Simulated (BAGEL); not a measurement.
# doublet CAlF2N−: levels of theory compared

Aim: a comparison of 3 runs (UHF/3-21G, ROHF/6-31G*, ROHF/aug-cc-pVDZ) of doublet CAlF2N−. 

The results are computed with BAGEL 1.2.2.

### Step 1. The system as given

CAlF2N−: 5 atoms, total charge -1, spin state doublet. SMILES of the parent species: `N#[C][Al]([F])[F]`. The coordinates come from a PBE0-D4/def2-TZVP relaxation. That shape belongs to the parent species and isn't relaxed for this state.

Bond lengths: N1–C2 1.152 Å, C2–Al3 1.905 Å, Al3–F4 1.627 Å, Al3–F5 1.627 Å. Angles: N1–C2–Al3 180.0°, C2–Al3–F4 119.3°, C2–Al3–F5 119.3°, F4–Al3–F5 121.5°.

### Step 2. The energy at UHF/3-21G (density fitting with qzvpp-jkfit) (run 1)

Contents of calc.json:

```json
{ "bagel" : [

{
  "title" : "molecule",
  "basis" : "3-21g",
  "df_basis" : "qzvpp-jkfit",
  "angstrom" : true,
  "geometry" : [
    { "atom" : "N", "xyz" : [    1.528500,   -1.248600,    1.351800 ] },
    { "atom" : "C", "xyz" : [    0.794100,   -0.651900,    0.694100 ] },
    { "atom" : "Al", "xyz" : [   -0.419700,    0.334400,   -0.393100 ] },
    { "atom" : "F", "xyz" : [   -1.703400,   -0.425200,   -1.042500 ] },
    { "atom" : "F", "xyz" : [   -0.149600,    1.917700,   -0.651800 ] }
  ]
},
{
  "title" : "uhf",
  "charge" : -1,
  "nopen" : 1
},
{
  "title" : "print",
  "file" : "orbitals.molden",
  "orbitals" : true
}

]}
```

On the command line:

```
$ BAGEL_NUM_THREADS=1 BAGEL calc.json > calc.out
```

Log:

```text
* using 1 threads per process

  ===============================================================
  ===============================================================

  *** Geometry ***

  { "atom" : "N", "xyz" : [      2.888446,     -2.359512,      2.554532 ] },
  { "atom" : "C", "xyz" : [      1.500632,     -1.231912,      1.311659 ] },
  { "atom" : "Al", "xyz" : [     -0.793118,      0.631924,     -0.742851 ] },
  { "atom" : "F", "xyz" : [     -3.218959,     -0.803512,     -1.970039 ] },
  { "atom" : "F", "xyz" : [     -0.282703,      3.623928,     -1.231723 ] },

  Number of auxiliary basis functions:      434

  Since a DF basis is specified, we compute 2- and 3-index integrals:
    o Being stored without compression. Storage requirement is 0.008 GB

  Number of basis functions:       49
  Number of electrons      :       44

    * METHOD: MOLECULE                             0.10

  *** Open-shell HF ***

  === Nuclear Repulsion ===
   182.9006604244

      * DIIS with orbital gradients will be used.

  === UHF iteration (3-21g) ===
      0       -530.04668012          0.07117627           0.05
      1       -530.21597219          0.04873335           0.05
      2       -530.26536938          0.03801788           0.05
      3       -530.32631966          0.00440083           0.05
      4       -530.32863209          0.00149942           0.05
      5       -530.33034834          0.00067112           0.05
      6       -530.33081634          0.00030101           0.05
      7       -530.33097589          0.00023649           0.05
      8       -530.33116524          0.00015955           0.05
      9       -530.33134783          0.00009883           0.05
[... 15 lines of this table left out ...]
     25       -530.33167809          0.00000002           0.05
     26       -530.33167809          0.00000002           0.05
     27       -530.33167809          0.00000001           0.05
     28       -530.33167809          0.00000001           0.05
    * SCF iteration converged.

    * S^2 (UHF) is 0.8440

    * Permanent dipole moment:
           (    0.487724,    -0.396399,     0.437651) a.u.

    * METHOD: UHF                                  1.42

    * METHOD: PRINT                                0.00

  ===============================================================
```

Wall time 1.7 s (1 thread of Arm Neoverse V2, shared host); peak memory 0.082 GiB.

### Step 3. The energy at ROHF/6-31G(d) (density fitting with qzvpp-jkfit, spherical functions) (run 2)

Contents of input.json:

```json
{ "bagel": [

{
  "title": "molecule",
  "basis": "6-31gs.json",
  "df_basis": "qzvpp-jkfit",
  "angstrom": true,
  "geometry": [
    { "atom": "N", "xyz": [       1.528500,      -1.248600,       1.351800 ] },
    { "atom": "C", "xyz": [       0.794100,      -0.651900,       0.694100 ] },
    { "atom": "Al", "xyz": [      -0.419700,       0.334400,      -0.393100 ] },
    { "atom": "F", "xyz": [      -1.703400,      -0.425200,      -1.042500 ] },
    { "atom": "F", "xyz": [      -0.149600,       1.917700,      -0.651800 ] }
  ]
},

{
  "title": "rohf",
  "charge": -1,
  "nopen": 1
},

{
  "title": "print",
  "file": "orbitals.molden",
  "orbitals": true
}

]}
```

The basis set 6-31G* is read from a file made from the Basis Set Exchange's data (not shown).

On the command line:

```
$ BAGEL_NUM_THREADS=1 BAGEL input.json > input.out
```

Log:

```text
* using 1 threads per process

  ===============================================================
  ===============================================================

  *** Geometry ***

  { "atom" : "N", "xyz" : [      2.888446,     -2.359512,      2.554532 ] },
  { "atom" : "C", "xyz" : [      1.500632,     -1.231912,      1.311659 ] },
  { "atom" : "Al", "xyz" : [     -0.793118,      0.631924,     -0.742851 ] },
  { "atom" : "F", "xyz" : [     -3.218959,     -0.803512,     -1.970039 ] },
  { "atom" : "F", "xyz" : [     -0.282703,      3.623928,     -1.231723 ] },

  Number of auxiliary basis functions:      434

  Since a DF basis is specified, we compute 2- and 3-index integrals:
    o Being stored without compression. Storage requirement is 0.019 GB

  Number of basis functions:       74
  Number of electrons      :       44

    * METHOD: MOLECULE                             0.14

  *** Open-shell HF ***

  === Nuclear Repulsion ===
   182.9006604244

      * DIIS with orbital gradients will be used.

  === ROHF iteration (6-31gs.json) ===
      0       -532.81572907          0.05760458           0.08
      1       -533.02362284          0.04582051           0.08
      2       -533.10887222          0.03452625           0.08
      3       -533.22226276          0.00405093           0.08
      4       -533.22518749          0.00148506           0.08
      5       -533.22670932          0.00080175           0.08
      6       -533.22726109          0.00037517           0.08
      7       -533.22745223          0.00018062           0.08
      8       -533.22748983          0.00003306           0.08
      9       -533.22749725          0.00001805           0.08
     10       -533.22749735          0.00000796           0.08
     11       -533.22749770          0.00000473           0.08
     12       -533.22749767          0.00000212           0.08
     13       -533.22749770          0.00000074           0.08
     14       -533.22749772          0.00000050           0.08
     15       -533.22749772          0.00000041           0.08
     16       -533.22749772          0.00000038           0.08
     17       -533.22749772          0.00000035           0.08
     18       -533.22749772          0.00000030           0.08
     19       -533.22749773          0.00000023           0.08
     20       -533.22749773          0.00000017           0.08
     21       -533.22749773          0.00000008           0.08
     22       -533.22749773          0.00000004           0.08
     23       -533.22749773          0.00000002           0.08
     24       -533.22749773          0.00000001           0.08
     25       -533.22749773          0.00000001           0.08
     26       -533.22749773          0.00000001           0.08
    * SCF iteration converged.

    * S^2 (ROHF) is 0.7500

    * Permanent dipole moment:
           (    0.714586,    -0.581259,     0.644106) a.u.

    * METHOD: ROHF                                 2.17

    * METHOD: PRINT                                0.01

  ===============================================================
```

Wall time 2.5 s (1 thread of Arm Neoverse V2, shared host); peak memory 0.096 GiB.

### Step 4. The energy at ROHF/aug-cc-pVDZ (density fitting with qzvpp-jkfit) (run 3)

input.json, as its differences from that of step 3:

```diff
@@ -4,3 +4,3 @@
   "title": "molecule",
-  "basis": "6-31gs.json",
+  "basis": "aug-cc-pvdz.json",
   "df_basis": "qzvpp-jkfit",
```

The basis set aug-cc-pVDZ is read from a file made from the Basis Set Exchange's data (not shown).

On the command line:

```
$ BAGEL_NUM_THREADS=1 BAGEL input.json > input.out
```

Log:

```text
* using 1 threads per process

  ===============================================================
  ===============================================================

  *** Geometry ***

  { "atom" : "N", "xyz" : [      2.888446,     -2.359512,      2.554532 ] },
  { "atom" : "C", "xyz" : [      1.500632,     -1.231912,      1.311659 ] },
  { "atom" : "Al", "xyz" : [     -0.793118,      0.631924,     -0.742851 ] },
  { "atom" : "F", "xyz" : [     -3.218959,     -0.803512,     -1.970039 ] },
  { "atom" : "F", "xyz" : [     -0.282703,      3.623928,     -1.231723 ] },

  Number of auxiliary basis functions:      434

  Since a DF basis is specified, we compute 2- and 3-index integrals:
    o Being stored without compression. Storage requirement is 0.049 GB

  Number of basis functions:      119
  Number of electrons      :       44

    * METHOD: MOLECULE                             0.19

  *** Open-shell HF ***

  === Nuclear Repulsion ===
   182.9006604244

      * DIIS with orbital gradients will be used.

  === ROHF iteration (aug-cc-pvdz.json) ===
      0       -532.64614861          0.04399108           0.15
      1       -532.76398559          0.05832406           0.15
      2       -532.84603227          0.03999083           0.15
      3       -533.27277264          0.00885325           0.15
      4       -533.29253790          0.00302681           0.15
      5       -533.29786277          0.00182382           0.15
      6       -533.30082017          0.00111394           0.15
      7       -533.30243770          0.00059081           0.15
      8       -533.30293409          0.00029225           0.15
      9       -533.30305728          0.00021404           0.15
[... 22 lines of this table left out ...]
     32       -533.30333946          0.00000003           0.15
     33       -533.30333946          0.00000002           0.15
     34       -533.30333946          0.00000001           0.15
     35       -533.30333946          0.00000001           0.15
    * SCF iteration converged.

    * S^2 (ROHF) is 0.7500

    * Permanent dipole moment:
           (    0.468487,    -0.379576,     0.413355) a.u.

    * METHOD: ROHF                                 5.45

    * METHOD: PRINT                                0.02

  ===============================================================
```

Wall time 6 s (1 thread of Arm Neoverse V2, shared host); peak memory 0.15 GiB.

### Step 5. All runs side by side

```csv
run,level,energy (Eh),⟨S²⟩,wall time
1,UHF/3-21G (density fitting with qzvpp-jkfit),-530.331678,0.844,1.7 s
2,"ROHF/6-31G* (density fitting with qzvpp-jkfit, spherical functions)",-533.227498,0.750,2.5 s
3,ROHF/aug-cc-pVDZ (density fitting with qzvpp-jkfit),-533.303339,0.750,6 s
```

### Step 6. Outcome

```
           quantity          value
run 3: total energy  -533.30334 Eh
        run 3: ⟨S²⟩          0.750
```

In words: All runs together took 10 s, the longest 6 s.
